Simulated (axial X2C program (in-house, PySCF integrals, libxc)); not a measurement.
**CrC⁻: from the state search to constants**

What are the state, bond length, wavenumber and bond energy of CrC⁻, and what does spin–orbit coupling change?

Method: all-electron X2C, Cr dyall-acv3z, C dyall-av3z; program: an in-house X2C program for linear molecules on PySCF integrals.

All values are calculated.

## (1) The job

Contents of task.json:

```json
{"zs": [24, 6], "q": -1, "bas": ["dyall-acv3z", "dyall-av3z"], "levels": ["PBE0", "HF", "r2SCAN0"], "cc": true, "r0": 1.78, "thr": -2.0, "nmax": 90, "npts": 10, "nst": 2, "ntry": 6}
```

Keys: zs atomic numbers; q charge; bas basis sets; levels methods (HF also brings MP2); cc coupled cluster on or off; r0 starting distance in Å; thr threshold in hartree for freezing inner shells (an s shell follows its p shell); nmax most natural virtual spinors; npts points asked for on the curve; nst determinants followed; ntry starts of the search.

The run is started by

```console
python so2c.py task.json out
```

Spin-free means the one-electron spin-free X2C Hamiltonian; two-component (2c) means X2C with spin–orbit coupling and atomic mean-field two-electron Coulomb and Gaunt terms. Basis: Cr dyall-acv3z contracted to [10s11p7d4f2g], C dyall-av3z contracted to [8s7p3d2f]; Gaussian nuclei, density fitting. Masses: Cr 51.941 u, C 12.000 u.

Notation: σ, π±, δ± give the projection m of an orbital's angular momentum (0, ±1, ±2), α and β its spin, Λ and M_S the sums; ω is the projection of a spinor's total angular momentum and Ω the sum. Logs are in hartree.

The results follow Hamiltonian by Hamiltonian and level by level.

## (2) Search for the lowest determinant

Determinants are compared with PBE0 at 1.780 Å.

Spin-free determinants:

```tsv
ΔE (eV)	state	open shells
0.00	M_S = 3/2, Λ = 0	beyond closed shells: σα, δ+α, δ-α
0.68	M_S = 1/2, Λ = 0	beyond closed shells: σβ, δ+α, δ-α
1.22	M_S = 5/2, Λ = 0	beyond closed shells: 3 × σα, δ+α, δ-α
1.33	M_S = 5/2, Λ = 2	beyond closed shells: σα, 2 × π+α, π+β, π-α, δ+α, δ-α
1.33	M_S = 5/2, Λ = 0	beyond closed shells: σα, π+α, π+β, 2 × π-α, δ+α, δ-α
1.37	M_S = 1/2, Λ = 2	beyond closed shells: δ+α
1.43	M_S = 3/2, Λ = 1	beyond closed shells: π+α, δ+α, δ-α
```

Two-component determinants:

| ΔE (eV) | state | open shells |
| --- | --- | --- |
| 0.00 | Ω = 3/2 | excess of +ω over −ω: ω = 1/2, ω = -3/2, ω = 5/2 |
| 0.68 | Ω = 1/2 | excess of +ω over −ω: ω = -1/2, ω = -3/2, ω = 5/2 |
| 1.22 | Ω = 5/2 | excess of +ω over −ω: 3 × ω = 1/2, ω = -3/2, ω = 5/2 |
| 1.27 | Ω = 7/2 | excess of +ω over −ω: 2 × ω = 1/2, ω = 5/2 |
| 1.32 | Ω = 5/2 | excess of +ω over −ω: ω = 5/2 |
| 1.34 | Ω = 9/2 | excess of +ω over −ω: ω = 1/2, ω = 3/2, ω = 5/2 |
| 1.35 | Ω = 5/2 | excess of +ω over −ω: ω = 5/2 |

## (3) PBE0, spin-free

State followed: M_S = 3/2, Λ = 0 (beyond closed shells: σα, δ+α, δ-α). 

Output at 1.742 Å:

```text
spin-free X2C-1e  PBE0
basis functions 182  fitting functions 982  grid points 5075
iter        total energy     max residual
   1      -1083.104545712     3.43e+00
   2      -1084.928895181     3.32e+00
   3      -1086.096871937     3.25e+00
   4      -1087.381429554     2.38e+00
   5      -1088.221043824     2.63e-01
   6      -1088.345686478     5.88e-01
   7      -1088.346300678     2.60e-01
   8      -1088.500288084     3.35e-01
   9      -1088.536789406     1.01e-01
  10      -1088.550382037     4.88e-02
  11      -1088.559642038     7.62e-02
  12      -1088.565820954     4.39e-02
  13      -1088.567203829     1.61e-02
  14      -1088.568039878     1.47e-02
  15      -1088.568911685     9.52e-03
  16      -1088.569532708     1.13e-02
  17      -1088.569945681     8.99e-03
  18      -1088.570295051     8.06e-03
  19      -1088.570495807     5.85e-03
  20      -1088.570630073     4.43e-03
  21      -1088.570707554     3.36e-03
  22      -1088.570748399     2.05e-03
  23      -1088.570767225     1.34e-03
  24      -1088.570776115     1.27e-03
  25      -1088.570781587     1.22e-03
  26      -1088.570784472     5.57e-04
  27      -1088.570785671     5.21e-04
  28      -1088.570786388     2.51e-04
  29      -1088.570786898     2.30e-04
  30      -1088.570787205     2.20e-04
  31      -1088.570787381     1.38e-04
  32      -1088.570787498     1.49e-04
  33      -1088.570787574     7.64e-05
  34      -1088.570787583     8.77e-05
  35      -1088.570787614     9.00e-05
  36      -1088.570787643     5.06e-05
  37      -1088.570787653     3.97e-05
  38      -1088.570787661     3.34e-05
  39      -1088.570787665     2.10e-05
  40      -1088.570787667     1.77e-05
converged
one-electron -1590.61808440  Coulomb 512.68089196  exact exchange -13.28617853  xc functional -41.09111267  nuclear repulsion 43.74369597
```

Along the bond, energies from the lowest point:

| R (Å) | E (eV) | μ (D) | HOMO (eV) | LUMO (eV) | iterations |
| --- | --- | --- | --- | --- | --- |
| 1.637 | 0.0647 | -2.36 | 0.11 | 1.78 | 50 |
| 1.690 | 0.0144 | -2.53 | 0.08 | 1.79 | 42 |
| 1.742 | 0.0000 | -2.67 | 0.05 | 1.79 | 40 |
| 1.803 | 0.0189 | -2.81 | 0.03 | 1.79 | 43 |
| 1.864 | 0.0673 | -2.92 | 0.00 | 1.79 | 40 |
| 1.942 | 0.1608 | -3.05 | -0.02 | 1.79 | 42 |

Dipoles are positive if C is the positive end and refer to the centre of mass.

Outer orbitals at the reference distance:

```csv
symmetry,occupied,ε (eV),atomic character
σβ,yes,-9.20,"63% C s, 12% Cr p, 12% Cr d"
σα,yes,-7.01,"56% C s, 20% Cr d, 10% Cr s"
π+α,yes,-0.98,"83% Cr d, 15% C p"
π-α,yes,-0.98,"83% Cr d, 15% C p"
δ+α,yes,-0.82,98% Cr d
δ-α,yes,-0.82,98% Cr d
σα,yes,-0.79,"64% Cr d, 13% Cr s, 11% C p"
σβ,yes,-0.48,"73% C p, 14% Cr d, 5% Cr s"
π-β,yes,-0.47,"68% C p, 20% Cr d, 8% Cr p"
π+β,yes,-0.47,"68% C p, 20% Cr d, 8% Cr p"
σα,yes,0.05,"39% Cr s, 32% Cr p, 22% C p"
σα,no,1.79,"92% Cr p, 5% Cr s"
π-α,no,1.85,99% Cr p
π+α,no,1.85,99% Cr p
σβ,no,1.95,98% Cr p
```

PBE0 fields in the half plane through the axis: z from -2.4 to 3.9 Å across, distance from the axis 0.15 to 2.25 Å upwards; Cr lies at z = 0 and C at z = 1.742 Å; the ELF is damped to zero where the density is low.

log10 density (e/bohr³). Ten even steps from ' ' (-4.02 ) to '@' (1.40 ):
```
............::::::::::::..............      
......::::::::::::::::::::::::::::......    
..::::::::::--------------------::::::....  
..::::::----------------------------::::....
::::::------======================----::::..
::::------==++++**++++++++++++++====--::::..
::::----====**######**++++****++++==----::..
::::----==++**%%@@%%********%%**++====--::..
```

ELF. Ten even steps from ' ' (0.00 ) to '@' (0.95 ):
```
--++++++++==--::::................          
**####**++==--::::::::::::------::::..      
##%%%%##++==--::::::::--==++++++====--::..  
%%%%%%##++--::......::==****##******++--::  
@@%%%%**==::::::::..::==##%%%%%%%%##**++--..
@@%%##++--..::==++==::==%%%%%%%%@@%%%%**==::
@@%%##==::::++%%%%%%====%%**==%%@@@@%%##++--
@@%%##==::--##++%%++**==##  @@::@@@@@@##**--
```

Re = 1.740 Å, ωe = 542 cm⁻¹, Be = 0.5711 cm⁻¹, De = 2.67 eV, μ = -2.67 D. ⟨S²⟩ = 5.11 against 3.75 for a pure state, so this determinant mixes spins.

## (4) HF, spin-free

Output at 1.742 Å:

```text
spin-free X2C-1e  HF
basis functions 182  fitting functions 982  grid points 5075
iter        total energy     max residual
   1      -1087.338210575     1.94e-01
   2      -1087.387115518     2.25e-02
   3      -1087.408627710     7.43e-02
   4      -1087.412620979     2.22e-02
   5      -1087.414487201     1.31e-02
   6      -1087.414833836     9.28e-03
   7      -1087.415037798     2.19e-03
   8      -1087.415097165     1.46e-03
   9      -1087.415109223     1.11e-03
  10      -1087.415113462     1.59e-04
  11      -1087.415113949     8.09e-05
  12      -1087.415114099     7.51e-05
  13      -1087.415114136     1.81e-05
  14      -1087.415114145     8.55e-06
  15      -1087.415114147     6.93e-06
  16      -1087.415114147     1.58e-06
converged
one-electron -1591.02180569  Coulomb 513.32470544  exact exchange -53.46170986  xc functional 0.00000000  nuclear repulsion 43.74369597
```

No constants are quoted: the lowest point is the long end of the scan.

## (5) r2SCAN0, spin-free

The SCF at the reference distance of 1.742 Å:

```text
spin-free X2C-1e  r2SCAN0
basis functions 182  fitting functions 982  grid points 5075
iter        total energy     max residual
   1      -1088.735550857     6.32e-02
   2      -1088.737882671     6.74e-03
   3      -1088.738225147     1.25e-02
   4      -1088.738520983     6.60e-03
   5      -1088.738554164     1.22e-03
   6      -1088.738580304     1.44e-03
   7      -1088.738582688     9.41e-05
   8      -1088.738583144     1.04e-04
   9      -1088.738583268     1.63e-05
  10      -1088.738583288     8.92e-06
  11      -1088.738583293     3.62e-06
converged
one-electron -1590.88911524  Coulomb 513.00925435  exact exchange -13.30687398  xc functional -41.29554438  nuclear repulsion 43.74369597
```

No constants are quoted: too few points lie around the minimum for a second fit to confirm the first.

## (6) Correlated methods, spin-free

Correlated methods: 11 electrons correlated (frozen shells, counted by type: Cr 3 s, 2 p; C 1 s), 297 virtual spinors in MP2, 89 natural virtuals in coupled cluster.

Output of the correlated part at 1.742 Å:

```text
correlated 11  virtual 297  natural virtual 89  E(MP2) -0.247237641  MP2 remainder -0.013460227
iter   CCSD correlation   residual
   1     -0.241259111   1.53e-01
   2     -0.251509298   9.38e-02
   3     -0.261996931   6.49e-02
   4     -0.266729888   3.90e-02
   5     -0.269902643   2.27e-02
   6     -0.270676114   1.15e-02
   7     -0.271077490   5.43e-03
   8     -0.271135584   2.46e-03
   9     -0.271135590   1.16e-03
  10     -0.271176084   5.67e-04
  11     -0.271159045   2.98e-04
  12     -0.271164241   1.76e-04
  13     -0.271160011   1.04e-04
  14     -0.271159448   6.03e-05
  15     -0.271159620   3.24e-05
  16     -0.271159756   1.48e-05
  17     -0.271159811   7.95e-06
  18     -0.271159774   4.62e-06
  19     -0.271159634   2.58e-06
  20     -0.271159610   1.32e-06
  21     -0.271159560   7.01e-07
  22     -0.271159553   3.63e-07
(T) -0.017253300  T1 0.1165  D1 0.1937  max T2 0.058
```

T1 in the output is the amplitude norm over the root of the electron number; divide by √2 for the Lee–Taylor value.

MP2: No constants are quoted: the lowest point is the long end of the scan.

CCSD: No constants are quoted: the points don't follow one smooth fit.

CCSD(T): No constants are quoted: the points don't follow one smooth fit.

## (7) A higher determinant, spin-free

State: M_S = 1/2, Λ = 0 (beyond closed shells: σβ, δ+α, δ-α).

Output at the reference distance:

```text
spin-free X2C-1e  PBE0
basis functions 182  fitting functions 982  grid points 5075
iter        total energy     max residual
   1      -1083.361969082     3.05e+00
   2      -1084.896932355     2.94e+00
   3      -1085.933643119     2.87e+00
   4      -1087.280801718     2.16e+00
   5      -1088.148512924     6.25e-01
   6      -1088.322512633     2.25e-01
   7      -1088.427746496     2.42e-01
   8      -1088.470706339     1.73e-01
   9      -1088.497354360     1.22e-01
  10      -1088.518641188     6.40e-02
  11      -1088.533635740     2.86e-02
  12      -1088.539140194     2.96e-02
  13      -1088.542932203     2.46e-02
  14      -1088.544698802     1.94e-02
  15      -1088.545654971     8.86e-03
  16      -1088.545996170     1.32e-02
  17      -1088.546199947     5.34e-03
  18      -1088.546353975     5.68e-03
  19      -1088.546461768     3.88e-03
  20      -1088.546528705     4.64e-03
  21      -1088.546577090     3.03e-03
  22      -1088.546602458     1.65e-03
  23      -1088.546612131     1.19e-03
  24      -1088.546617674     9.76e-04
  25      -1088.546621166     7.37e-04
  26      -1088.546623394     7.37e-04
  27      -1088.546624654     3.74e-04
  28      -1088.546625321     3.88e-04
  29      -1088.546625635     2.19e-04
  30      -1088.546625812     1.65e-04
  31      -1088.546625933     1.13e-04
  32      -1088.546626007     1.27e-04
  33      -1088.546626036     9.08e-05
  34      -1088.546626041     1.25e-04
  35      -1088.546626062     5.59e-05
  36      -1088.546626067     2.61e-05
  37      -1088.546626072     2.64e-05
  38      -1088.546626076     2.06e-05
  39      -1088.546626076     2.73e-05
  40      -1088.546626079     9.48e-06
converged
one-electron -1589.96778232  Coulomb 512.03204293  exact exchange -13.28390861  xc functional -41.07067404  nuclear repulsion 43.74369597
```

| R (Å) | E above the lowest PBE0 point (eV) |
| --- | --- |
| 1.637 | 0.629 |
| 1.690 | 0.630 |
| 1.742 | 0.657 |
| 1.803 | 0.717 |
| 1.864 | 0.798 |
| 1.942 | 0.924 |

No constants are quoted: the lowest point is the short end of the scan.

## (8) The spin-free curves together

Energy (eV) of the followed determinant, spin-free, from each level's lowest point:

| R (Å) | PBE0 | HF | MP2 (spin-contaminated) | CCSD | CCSD(T) | r2SCAN0 |
| --- | --- | --- | --- | --- | --- | --- |
| 1.637 | 0.065 | 1.429 | 0.336 | 0.122 | 0.064 | 0.200 |
| 1.690 | 0.014 | 1.029 | 0.210 | 0.043 | 0.010 | 0.096 |
| 1.742 | 0.000 | 0.707 | 0.118 | 0.005 | 0.000 | 0.032 |
| 1.803 | 0.019 | 0.415 | 0.047 | 0.000 | 0.030 | 0.000 |
| 1.864 | 0.067 | 0.196 | 0.010 | 0.017 | 0.077 | 0.004 |
| 1.942 | 0.161 | 0.000 | 0.000 | 0.067 | 0.164 | 0.049 |

(Continued in part 2 of 2.)

Timing: 13 timed runs behind this (inputs of 2 atoms) took 4 to 38 s of wall time each (median 11 s), on one thread of AMD EPYC 7B13 (Zen 3). The hosts were shared, so the times are rough.
